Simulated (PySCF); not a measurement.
# C4H6BN: core binding energies at several levels of theory, part 2 of 4

PySCF 2.14.0. Atoms count from 0. The steps go on from the part before.

## (4) Core holes by ΔSCF: PBE0, X2C

The job: settings as JSON, then the geometry in Å.

```
{"job": {"kind": "xps", "xc": "PBE0"}, "charge": 0, "multiplicity": 1}
C      2.381692    -1.064412     0.508840
C      1.304126    -0.708283     0.067461
B     -0.094036    -0.260834    -0.492267
C     -1.380160    -0.745185     0.361156
N     -0.076314     1.311897    -0.463680
C     -0.076506     2.458064    -0.443993
H      3.328116    -1.397239     0.893665
H     -0.204881    -0.486543    -1.695390
H     -2.328393    -0.355138    -0.042230
H     -1.312841    -0.473457     1.426835
H     -1.427677    -1.844019     0.307575
H     -0.070922     3.537990    -0.435329
```

Method: delta-SCF UKS PBE0, pcX-2 on the ionised atom, pcseg-1 elsewhere, spin-free X2C.

The log of the run:

```text
ground state, core basis on atom 0 (C), 145 functions
  cycle   1  E = -235.22422844  |g| = 5.42e-01
  cycle   2  E = -235.05630780  |g| = 9.81e-01
  cycle   3  E = -235.30610049  |g| = 2.29e-01
  cycle   4  E = -235.31681049  |g| = 6.91e-02
  cycle   5  E = -235.31784402  |g| = 1.92e-02
  cycle   6  E = -235.31792512  |g| = 8.96e-03
  cycle   7  E = -235.31794336  |g| = 1.84e-03
  cycle   8  E = -235.31794441  |g| = 3.99e-04
  E(ground) = -235.31794386 Eh
hole in C 1s of atom 0
  cycle   1  E = -224.13244349  |g| = 1.51e+00
  cycle   2  E = -223.42396499  |g| = 1.79e+00
  cycle   3  E = -224.59194774  |g| = 5.18e-01
  cycle   4  E = -224.66412275  |g| = 2.77e-01
  cycle   5  E = -224.69324183  |g| = 1.42e-01
  cycle   6  E = -224.70101211  |g| = 4.66e-02
  cycle   7  E = -224.70204033  |g| = 9.69e-03
  cycle   8  E = -224.70215073  |g| = 5.91e-03
  cycle   9  E = -224.70221001  |g| = 3.46e-03
  cycle  10  E = -224.70224830  |g| = 1.64e-03
  cycle  11  E = -224.70225577  |g| = 4.59e-04
  E(ion) = -224.70215038 Eh   <S^2> = 0.7938   hole on atom = 1.000   binding energy = 288.870 eV
ground state, core basis on atom 1 (C), 145 functions
  cycle   1  E = -235.31803016  |g| = 6.05e-02
  cycle   2  E = -235.31763487  |g| = 4.45e-02
  cycle   3  E = -235.31755353  |g| = 4.81e-02
  cycle   4  E = -235.31812463  |g| = 6.22e-03
  cycle   5  E = -235.31813207  |g| = 7.17e-04
  cycle   6  E = -235.31813320  |g| = 7.71e-05
  E(ground) = -235.31814273 Eh
hole in C 1s of atom 1
  cycle   1  E = -224.13722096  |g| = 1.51e+00
  cycle   2  E = -223.34006948  |g| = 1.87e+00
  cycle   3  E = -224.45040753  |g| = 7.44e-01
  cycle   4  E = -224.66183454  |g| = 2.69e-01
  cycle   5  E = -224.69155861  |g| = 1.30e-01
  cycle   6  E = -224.69872135  |g| = 2.83e-02
  cycle   7  E = -224.69924626  |g| = 9.61e-03
  cycle   8  E = -224.69939780  |g| = 5.93e-03
  cycle   9  E = -224.69953388  |g| = 3.62e-03
  cycle  10  E = -224.69959837  |g| = 8.59e-04
  cycle  11  E = -224.69959918  |g| = 2.89e-04
  E(ion) = -224.69951624 Eh   <S^2> = 0.8130   hole on atom = 1.000   binding energy = 288.948 eV
ground state, core basis on atom 2 (B), 145 functions
  cycle   1  E = -235.30915418  |g| = 4.62e-02
  cycle   2  E = -235.30913895  |g| = 1.66e-02
  cycle   3  E = -235.30909489  |g| = 2.17e-02
  cycle   4  E = -235.30920191  |g| = 4.65e-03
  cycle   5  E = -235.30920761  |g| = 3.92e-04
  E(ground) = -235.30905207 Eh
hole in B 1s of atom 2
  cycle   1  E = -227.73946813  |g| = 1.19e+00
  cycle   2  E = -227.20776629  |g| = 1.44e+00
  cycle   3  E = -227.98182308  |g| = 6.08e-01
  cycle   4  E = -228.11129993  |g| = 3.21e-01
  cycle   5  E = -228.15696410  |g| = 4.58e-02
  cycle   6  E = -228.15788917  |g| = 1.76e-02
  cycle   7  E = -228.15800353  |g| = 1.03e-02
  cycle   8  E = -228.15805552  |g| = 1.33e-03
  cycle   9  E = -228.15805787  |g| = 7.38e-04
  cycle  10  E = -228.15805844  |g| = 3.47e-04
  E(ion) = -228.15783960 Eh   <S^2> = 0.7612   hole on atom = 1.000   binding energy = 194.594 eV
ground state, core basis on atom 3 (C), 145 functions
  cycle   1  E = -235.31346051  |g| = 5.73e-02
  cycle   2  E = -235.31345826  |g| = 8.84e-03
  cycle   3  E = -235.31344947  |g| = 1.08e-02
  cycle   4  E = -235.31347561  |g| = 2.54e-03
  cycle   5  E = -235.31347785  |g| = 3.40e-04
  E(ground) = -235.31331413 Eh
hole in C 1s of atom 3
  cycle   1  E = -224.14052059  |g| = 1.51e+00
  cycle   2  E = -223.81662186  |g| = 1.56e+00
  cycle   3  E = -224.65099289  |g| = 3.32e-01
  cycle   4  E = -224.63639407  |g| = 3.67e-01
  cycle   5  E = -224.70051365  |g| = 2.69e-02
  cycle   6  E = -224.70079693  |g| = 1.23e-02
  cycle   7  E = -224.70086257  |g| = 5.90e-03
  cycle   8  E = -224.70088039  |g| = 1.88e-03
  cycle   9  E = -224.70088380  |g| = 5.27e-04
  cycle  10  E = -224.70088482  |g| = 1.73e-04
  E(ion) = -224.70078107 Eh   <S^2> = 0.7629   hole on atom = 1.000   binding energy = 288.782 eV
ground state, core basis on atom 4 (N), 145 functions
  cycle   1  E = -235.32764473  |g| = 7.51e-02
  cycle   2  E = -235.32725485  |g| = 5.00e-02
  cycle   3  E = -235.32700763  |g| = 6.04e-02
  cycle   4  E = -235.32775967  |g| = 6.88e-03
  cycle   5  E = -235.32777126  |g| = 1.59e-03
  cycle   6  E = -235.32777256  |g| = 2.25e-04
  E(ground) = -235.32777092 Eh
hole in N 1s of atom 4
  cycle   1  E = -219.65423513  |g| = 1.87e+00
  cycle   2  E = -214.72355789  |g| = 2.77e+00
  cycle   3  E = -219.25208270  |g| = 1.26e+00
  cycle   4  E = -220.26045995  |g| = 4.04e-01
  cycle   5  E = -220.30441709  |g| = 2.92e-01
  cycle   6  E = -220.33643128  |g| = 1.87e-01
  cycle   7  E = -220.35205717  |g| = 4.68e-02
  cycle   8  E = -220.35362539  |g| = 8.83e-03
  cycle   9  E = -220.35368610  |g| = 1.10e-02
  cycle  10  E = -220.35383797  |g| = 4.89e-03
  cycle  11  E = -220.35395183  |g| = 6.05e-03
  cycle  12  E = -220.35400381  |g| = 6.50e-03
  cycle  13  E = -220.35377424  |g| = 6.77e-03
  cycle  14  E = -220.35337824  |g| = 1.40e-02
  cycle  15  E = -220.35353152  |g| = 5.08e-03
  cycle  16  E = -220.35355604  |g| = 8.08e-04
  cycle  17  E = -220.35355622  |g| = 8.00e-04
  cycle  18  E = -220.35355656  |g| = 5.13e-04
  cycle  19  E = -220.35355701  |g| = 4.14e-04
  E(ion) = -220.35364231 Eh   <S^2> = 0.7844   hole on atom = 1.000   binding energy = 407.467 eV
ground state, core basis on atom 5 (C), 145 functions
  cycle   1  E = -235.31807901  |g| = 7.27e-02
  cycle   2  E = -235.31639907  |g| = 9.93e-02
  cycle   3  E = -235.31817013  |g| = 3.72e-02
  cycle   4  E = -235.31843992  |g| = 1.05e-02
  cycle   5  E = -235.31846856  |g| = 7.89e-04
  cycle   6  E = -235.31846908  |g| = 1.82e-04
  E(ground) = -235.31867377 Eh
hole in C 1s of atom 5
  cycle   1  E = -223.97085922  |g| = 1.50e+00
  cycle   2  E = -219.37229739  |g| = 2.58e+00
  cycle   3  E = -223.75758302  |g| = 1.13e+00
  cycle   4  E = -224.33815126  |g| = 6.20e-01
  cycle   5  E = -224.47786346  |g| = 3.54e-01
  cycle   6  E = -224.52389615  |g| = 1.55e-01
  cycle   7  E = -224.53767487  |g| = 3.96e-02
  cycle   8  E = -224.53879624  |g| = 1.54e-02
  cycle   9  E = -224.53909243  |g| = 6.67e-03
  cycle  10  E = -224.53922923  |g| = 4.82e-03
  cycle  11  E = -224.53939526  |g| = 5.78e-03
  cycle  12  E = -224.53943554  |g| = 3.23e-03
  cycle  13  E = -224.53944862  |g| = 2.07e-03
  cycle  14  E = -224.53945797  |g| = 6.42e-04
  cycle  15  E = -224.53946225  |g| = 5.21e-04
  cycle  16  E = -224.53946434  |g| = 1.04e-04
  E(ion) = -224.53967033 Eh   <S^2> = 0.9233   hole on atom = 1.000   binding energy = 293.312 eV
```

Wall time 40 s (1 thread of Arm Neoverse V1, shared host); peak memory 0.61 GiB.

The holes in one table. −ε is the ground-state orbital energy:

```
     hole  stands for                       environment          ΔSCF (eV)  −ε (eV)   ⟨S²⟩
C1s on C0          C0            terminal alkyne carbon             288.87    277.4  0.794
C1s on C1          C1                     alkyne carbon             288.95    277.3  0.813
B1s on B2          B2         boron bonded to 2 C, N, H             194.59    183.9  0.761
C1s on C3          C3         methyl carbon bonded to B             288.78    277.0  0.763
N1s on N4          N4  donor nitrogen of a Lewis adduct             407.47    394.6  0.784
C1s on C5          C5             nitrilium-type carbon  293.31 (doubtful)    281.8  0.923
```

Doubtful: the ion did not converge, its hole moved, or its ⟨S²⟩ is well above 0.75.

## (5) Core-electron binding energies: PBE, X2C

The job, as its differences from that of step 4:

```diff
@@ -1,2 +1,2 @@
-{"job": {"kind": "xps", "xc": "PBE0"}, "charge": 0, "multiplicity": 1}
+{"job": {"kind": "xps", "xc": "PBE"}, "charge": 0, "multiplicity": 1}
 C      2.381692    -1.064412     0.508840
```

Level: delta-SCF UKS PBE, pcX-2 on the ionised atom, pcseg-1 elsewhere, spin-free X2C.

The log of the run:

```text
ground state, core basis on atom 0 (C), 145 functions
  cycle   1  E = -235.16758144  |g| = 6.56e-01
  cycle   2  E = -234.12920899  |g| = 1.90e+00
  cycle   3  E = -235.27996863  |g| = 2.87e-01
  cycle   4  E = -235.29758773  |g| = 1.58e-01
  cycle   5  E = -235.29922354  |g| = 1.34e-01
  cycle   6  E = -235.30395553  |g| = 1.32e-02
  cycle   7  E = -235.30398985  |g| = 8.86e-03
  cycle   8  E = -235.30400557  |g| = 2.88e-03
  cycle   9  E = -235.30400896  |g| = 3.76e-04
  E(ground) = -235.30402975 Eh
hole in C 1s of atom 0
  cycle   1  E = -224.13049457  |g| = 1.52e+00
  cycle   2  E = -221.97076027  |g| = 2.42e+00
  cycle   3  E = -224.52376005  |g| = 5.35e-01
  cycle   4  E = -224.55007432  |g| = 5.29e-01
  cycle   5  E = -224.65938369  |g| = 3.06e-01
  cycle   6  E = -224.69629139  |g| = 1.12e-01
  cycle   7  E = -224.70140455  |g| = 3.17e-02
  cycle   8  E = -224.70174791  |g| = 1.87e-02
  cycle   9  E = -224.70192367  |g| = 3.16e-03
  cycle  10  E = -224.70193124  |g| = 9.39e-04
  cycle  11  E = -224.70193282  |g| = 6.32e-04
  cycle  12  E = -224.70193325  |g| = 1.98e-04
  E(ion) = -224.70181815 Eh   <S^2> = 0.7775   hole on atom = 1.000   binding energy = 288.501 eV
ground state, core basis on atom 1 (C), 145 functions
  cycle   1  E = -235.30378345  |g| = 7.60e-02
  cycle   2  E = -235.30210711  |g| = 8.51e-02
  cycle   3  E = -235.30181070  |g| = 9.19e-02
  cycle   4  E = -235.30388194  |g| = 1.86e-02
  cycle   5  E = -235.30395536  |g| = 5.17e-03
  cycle   6  E = -235.30396224  |g| = 3.24e-04
  E(ground) = -235.30400687 Eh
hole in C 1s of atom 1
  cycle   1  E = -224.13514443  |g| = 1.53e+00
  cycle   2  E = -222.70107325  |g| = 2.23e+00
  cycle   3  E = -224.21431970  |g| = 1.02e+00
  cycle   4  E = -224.57748737  |g| = 4.79e-01
  cycle   5  E = -224.65232004  |g| = 3.21e-01
  cycle   6  E = -224.69476839  |g| = 8.84e-02
  cycle   7  E = -224.69876302  |g| = 2.61e-02
  cycle   8  E = -224.69910587  |g| = 9.25e-03
  cycle   9  E = -224.69915952  |g| = 2.22e-03
  cycle  10  E = -224.69916944  |g| = 1.22e-03
  cycle  11  E = -224.69917177  |g| = 4.88e-04
  E(ion) = -224.69908703 Eh   <S^2> = 0.7845   hole on atom = 1.000   binding energy = 288.575 eV
ground state, core basis on atom 2 (B), 145 functions
  cycle   1  E = -235.29543049  |g| = 5.68e-02
  cycle   2  E = -235.29530704  |g| = 2.66e-02
  cycle   3  E = -235.29484335  |g| = 5.11e-02
  cycle   4  E = -235.29546659  |g| = 9.93e-03
  cycle   5  E = -235.29549005  |g| = 1.17e-03
  cycle   6  E = -235.29548965  |g| = 2.95e-04
  E(ground) = -235.29529866 Eh
hole in B 1s of atom 2
  cycle   1  E = -227.73299912  |g| = 1.20e+00
  cycle   2  E = -225.88904701  |g| = 2.19e+00
  cycle   3  E = -227.77316921  |g| = 8.89e-01
  cycle   4  E = -227.99424443  |g| = 5.94e-01
  cycle   5  E = -228.14227171  |g| = 1.54e-01
  cycle   6  E = -228.15499227  |g| = 3.88e-02
  cycle   7  E = -228.15575961  |g| = 1.59e-02
  cycle   8  E = -228.15586752  |g| = 7.73e-03
  cycle   9  E = -228.15589507  |g| = 1.77e-03
  cycle  10  E = -228.15589660  |g| = 3.44e-04
  E(ion) = -228.15562137 Eh   <S^2> = 0.7598   hole on atom = 1.000   binding energy = 194.281 eV
ground state, core basis on atom 3 (C), 145 functions
  cycle   1  E = -235.29983784  |g| = 7.16e-02
  cycle   2  E = -235.29979841  |g| = 1.62e-02
  cycle   3  E = -235.29962084  |g| = 3.11e-02
  cycle   4  E = -235.29983357  |g| = 1.16e-02
  cycle   5  E = -235.29986173  |g| = 1.04e-03
  cycle   6  E = -235.29986285  |g| = 6.81e-04
  cycle   7  E = -235.29986281  |g| = 2.07e-04
  E(ground) = -235.29966618 Eh
hole in C 1s of atom 3
  cycle   1  E = -224.13482108  |g| = 1.52e+00
  cycle   2  E = -223.19575350  |g| = 1.99e+00
  cycle   3  E = -224.52994580  |g| = 5.90e-01
  cycle   4  E = -224.39139777  |g| = 7.78e-01
  cycle   5  E = -224.69417799  |g| = 8.34e-02
  cycle   6  E = -224.69598749  |g| = 5.66e-02
  cycle   7  E = -224.69735379  |g| = 2.75e-02
  cycle   8  E = -224.69771528  |g| = 3.59e-03
  cycle   9  E = -224.69772146  |g| = 9.17e-04
  cycle  10  E = -224.69772206  |g| = 3.10e-04
  E(ion) = -224.69760830 Eh   <S^2> = 0.7605   hole on atom = 1.000   binding energy = 288.497 eV
ground state, core basis on atom 4 (N), 145 functions
  cycle   1  E = -235.31333722  |g| = 9.41e-02
  cycle   2  E = -235.31164430  |g| = 9.51e-02
  cycle   3  E = -235.31062679  |g| = 1.16e-01
  cycle   4  E = -235.31342198  |g| = 2.00e-02
  cycle   5  E = -235.31352507  |g| = 5.51e-03
  cycle   6  E = -235.31353348  |g| = 7.35e-04
  cycle   7  E = -235.31353413  |g| = 2.82e-04
  E(ground) = -235.31353113 Eh
hole in N 1s of atom 4
  cycle   1  E = -219.66077028  |g| = 1.88e+00
  cycle   2  E = -214.06482364  |g| = 3.05e+00
  cycle   3  E = -217.92020469  |g| = 1.91e+00
  cycle   4  E = -220.19294787  |g| = 4.63e-01
  cycle   5  E = -217.12999142  |g| = 1.90e+00
  cycle   6  E = -220.34910510  |g| = 1.70e-01
  cycle   7  E = -219.31551425  |g| = 1.24e+00
  cycle   8  E = -220.31205300  |g| = 2.80e-01
  cycle   9  E = -220.36376211  |g| = 8.10e-02
  cycle  10  E = -220.36834657  |g| = 3.50e-02
  cycle  11  E = -220.36887399  |g| = 2.42e-02
  cycle  12  E = -220.36938528  |g| = 6.50e-03
  cycle  13  E = -220.36934194  |g| = 1.05e-02
  cycle  14  E = -220.36944260  |g| = 2.99e-03
  cycle  15  E = -220.36944533  |g| = 2.52e-03
  cycle  16  E = -220.36944932  |g| = 1.57e-03
  cycle  17  E = -220.36945161  |g| = 2.88e-04
  E(ion) = -220.36954106 Eh   <S^2> = 0.9344   hole on atom = 1.000   binding energy = 406.647 eV
ground state, core basis on atom 5 (C), 145 functions
  cycle   1  E = -235.30360733  |g| = 9.01e-02
  cycle   2  E = -235.29752763  |g| = 1.76e-01
  cycle   3  E = -235.30328366  |g| = 6.38e-02
  cycle   4  E = -235.30394175  |g| = 3.06e-02
  cycle   5  E = -235.30419014  |g| = 2.86e-03
  cycle   6  E = -235.30419220  |g| = 8.36e-04
  cycle   7  E = -235.30419242  |g| = 2.23e-04
  E(ground) = -235.30448134 Eh
hole in C 1s of atom 5
  cycle   1  E = -223.98056064  |g| = 1.51e+00
  cycle   2  E = -215.35850524  |g| = 3.24e+00
  cycle   3  E = -223.82618161  |g| = 1.06e+00
  cycle   4  E = -224.26384063  |g| = 8.32e-01
  cycle   5  E = -224.27112005  |g| = 6.89e-01
  cycle   6  E = -224.54121295  |g| = 1.61e-01
  cycle   7  E = -224.52313969  |g| = 2.18e-01
  cycle   8  E = -224.55675675  |g| = 4.93e-02
  cycle   9  E = -224.55634193  |g| = 4.69e-02
  cycle  10  E = -224.55804954  |g| = 7.90e-03
  cycle  11  E = -224.55808850  |g| = 2.57e-03
  cycle  12  E = -224.55809221  |g| = 1.33e-03
  cycle  13  E = -224.55809349  |g| = 5.63e-04
  cycle  14  E = -224.55809517  |g| = 2.66e-04
  E(ion) = -224.55837078 Eh   <S^2> = 0.8611   hole on atom = 1.000   binding energy = 292.417 eV
```

Wall time 23 s (1 thread of Arm Neoverse V1, shared host); peak memory 0.61 GiB.

The holes in one table. −ε is the ground-state orbital energy:

```
     hole  stands for                       environment          ΔSCF (eV)  −ε (eV)   ⟨S²⟩
C1s on C0          C0            terminal alkyne carbon             288.50    268.2  0.778
C1s on C1          C1                     alkyne carbon             288.57    268.0  0.784
B1s on B2          B2         boron bonded to 2 C, N, H             194.28    176.4  0.760
C1s on C3          C3         methyl carbon bonded to B             288.50    267.9  0.761
N1s on N4          N4  donor nitrogen of a Lewis adduct  406.65 (doubtful)    383.5  0.934
C1s on C5          C5             nitrilium-type carbon  292.42 (doubtful)    272.2  0.861
```

Doubtful: the ion did not converge, its hole moved, or its ⟨S²⟩ is well above 0.75.

(Part 2 of 4 ends here.)
